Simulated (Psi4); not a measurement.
# SiH3Br (SMILES [SiH3]Br): MP2/aug-cc-pVTZ (density fitting with def2-universal-jkfit, density fitting for correlation, sweep point 2)

What is the vertical electron affinity of SiH3Br at MP2/aug-cc-pVTZ (density fitting with def2-universal-jkfit, density fitting for correlation, sweep point 2)? 

Program for the calculation: Psi4 1.11.

### Step 1. Starting point

SiH3Br: 5 atoms, total charge 0, spin state singlet. As SMILES, `[SiH3]Br`. The shape is that of a PBE0-D4/def2-TZVP optimisation.

Bond lengths: Si1–Br2 2.219 Å, Si1–H3 1.481 Å, Si1–H4 1.481 Å, Si1–H5 1.481 Å. Angles: Br2–Si1–H3 108.4°, Br2–Si1–H4 108.4°, Br2–Si1–H5 108.4°, H3–Si1–H4 110.5°, H3–Si1–H5 110.5°, H4–Si1–H5 110.5°.

### Step 2. The energy at MP2/aug-cc-pVTZ (density fitting with def2-universal-jkfit, density fitting for correlation, sweep point 2)

brh3si.dat

```
memory 1.6 GB

molecule {
  0 1
  Si    -0.147420     0.056100    -0.043220
  Br     1.853020    -0.705130     0.543250
  H     -1.064550    -0.105170     1.107850
  H     -0.625550    -0.731350    -1.202270
  H     -0.015510     1.485560    -0.405610
  symmetry c1
}

set basis aug-cc-pVTZ
set puream true
set scf_type df
set num_frozen_docc 14
set df_basis_scf def2-universal-jkfit

result, w = energy("mp2", return_wfn=True)
print_variables()
```

Launch:

```sh
psi4 -n 1 brh3si.dat brh3si.out
```

brh3si.out:

```text
[...]
  Running in c1 symmetry.
[...]
  Nuclear repulsion =  150.830234135502508
[...]
  Multiplicity = 1
[...]
  Nalpha       = 26
  Nbeta        = 26
[...]
    Number of basis functions: 178
[...]
   @DF-RHF iter   1: -2863.01245377774694   -1.89247e+00   5.42866e-03 DIIS/ADIIS
[...]
   @DF-RHF iter  10: -2863.19875417383355   -2.81943e-11   2.11845e-09 DIIS
[...]
    Orbital Energies [Eh]
    ---------------------
    Doubly Occupied:
       1A   -490.018650     2A    -68.826305     3A    -65.159269
       4A    -58.514119     5A    -58.513388     6A    -58.513388
       7A     -9.832424     8A     -7.442503     9A     -7.438297
      10A     -7.438297    11A     -6.171048    12A     -4.277682
      13A     -4.276697    14A     -4.276697    15A     -3.185158
      16A     -3.182976    17A     -3.182976    18A     -3.177867
      19A     -3.177867    20A     -1.017507    21A     -0.727761
      22A     -0.520048    23A     -0.520046    24A     -0.492578
      25A     -0.419708    26A     -0.419708
[...]
  @DF-RHF Final Energy: -2863.19875417383355
   => Energetics <=
    Nuclear Repulsion Energy =            150.8302341355025078
    One-Electron Energy =               -4286.6120514464437292
    Two-Electron Energy =                1272.5830631371072741
    Total Energy =                      -2863.1987541738335494
[...]
 Multipole Moments:
 ------------------------------------------------------------------------------------
     Multipole            Electronic (a.u.)      Nuclear  (a.u.)        Total (a.u.)
 ------------------------------------------------------------------------------------
 L = 1.  Multiply by 2.5417464519 to convert [e a0] to [Debye]
 Dipole X            :          9.5281979          -10.0739417           -0.5457438
 Dipole Y            :         -3.6257713            3.8334458            0.2076746
 Dipole Z            :          2.7933755           -2.9533757           -0.1600002
 Magnitude           :                                                    0.6054462
[...]
```

Wall time 12 s (1 thread of Intel Xeon at 2.70GHz, shared host); peak memory 0.69 GiB.

### Step 3. The doublet anion, same level

input.dat

```
memory 1600 mb

molecule {
  -1 2
  Si    -0.147420     0.056100    -0.043220
  Br     1.853020    -0.705130     0.543250
  H     -1.064550    -0.105170     1.107850
  H     -0.625550    -0.731350    -1.202270
  H     -0.015510     1.485560    -0.405610
  units angstrom
  symmetry c1
}

set {
  basis           aug-cc-pVTZ
  reference       uhf
  puream          true
  scf_type        df
  num_frozen_docc 14
  maxiter         100
  df_basis_scf    def2-universal-jkfit
}

e, wfn = energy('mp2', return_wfn=True)
```

Launch:

```sh
psi4 -i input.dat -o output.dat -n 1
```

output.dat:

```text
[...]
  Running in c1 symmetry.
[...]
  Nuclear repulsion =  150.830234135502508
[...]
  Multiplicity = 2
[...]
  Nalpha       = 27
  Nbeta        = 26
[...]
    Number of basis functions: 178
[...]
   @DF-UHF iter   1: -2862.88128094232934   -1.76129e+00   5.70916e-03 DIIS/ADIIS
[...]
   @DF-UHF iter  18: -2863.16958381068844   -5.27507e-11   8.86218e-09 DIIS
[...]
   @S^2 Observed:                7.502384063E-01
[...]
    Orbital Energies [Eh]
    ---------------------
    Alpha Occupied:
       1A   -489.909052     2A    -68.698483     3A    -65.049852
       4A    -58.404689     5A    -58.404015     6A    -58.404015
       7A     -9.723180     8A     -7.333177     9A     -7.329251
      10A     -7.329251    11A     -6.044446    12A     -4.150472
      13A     -4.149185    14A     -4.149185    15A     -3.075598
      16A     -3.073593    17A     -3.073593    18A     -3.069017
      19A     -3.069017    20A     -0.909169    21A     -0.605363
      22A     -0.395659    23A     -0.395657    24A     -0.381062
      25A     -0.309370    26A     -0.309370    27A      0.027525
    Alpha Virtual:
[...]
  @DF-UHF Final Energy: -2863.16958381068844
   => Energetics <=
    Nuclear Repulsion Energy =            150.8302341355025078
    One-Electron Energy =               -4292.5479830771619163
    Two-Electron Energy =                1278.5481651309708013
    Total Energy =                      -2863.1695838106879819
  UHF NO Occupations:
  HONO-2 :   25  A 1.9999614
  HONO-1 :   26  A 1.9999614
[...]
 Multipole Moments:
 ------------------------------------------------------------------------------------
     Multipole            Electronic (a.u.)      Nuclear  (a.u.)        Total (a.u.)
 ------------------------------------------------------------------------------------
 L = 1.  Multiply by 2.5417464519 to convert [e a0] to [Debye]
 Dipole X            :         15.2622625          -10.0739417            5.1883208
 Dipole Y            :         -5.8077685            3.8334458           -1.9743227
 Dipole Z            :          4.4744471           -2.9533757            1.5210715
 Magnitude           :                                                    5.7558910
[...]
```

It took 18 s on 1 thread of Intel Xeon at 2.70GHz, shared host; peak memory 0.69 GiB.

### Step 4. Summary of results

Level: MP2/aug-cc-pVTZ (density fitting with def2-universal-jkfit, density fitting for correlation, sweep point 2), 14 core orbitals frozen.

```
                                                                 quantity           value
                                             singlet SiH3Br: total energy  -2863.56457 Eh
                      singlet SiH3Br: HOMO energy (Hartree–Fock orbitals)       -11.42 eV
                      singlet SiH3Br: LUMO energy (Hartree–Fock orbitals)         0.83 eV
                    singlet SiH3Br: HOMO–LUMO gap (Hartree–Fock orbitals)        12.25 eV
             singlet SiH3Br: correlation energy (14 core orbitals frozen)      -365.8 mEh
                                              doublet anion: total energy  -2863.54115 Eh
doublet anion: HOMO energy (Hartree–Fock orbitals) (highest over α and β)         0.75 eV
 doublet anion: LUMO energy (Hartree–Fock orbitals) (lowest over α and β)         3.24 eV
              doublet anion: correlation energy (14 core orbitals frozen)      -371.6 mEh
                         doublet anion: ⟨S²⟩ of the reference determinant           0.750
                        vertical electron affinity (to the doublet anion)       -0.637 eV
```

In words: The anion lies 0.64 eV (61.5 kJ/mol) above the neutral: the electron isn't bound at this level, and such a value depends on the basis. The HOMO (doublet anion) lies at positive energy, 0.75 eV: the electron is unbound at this level or held by a compact basis; values depend on the basis.
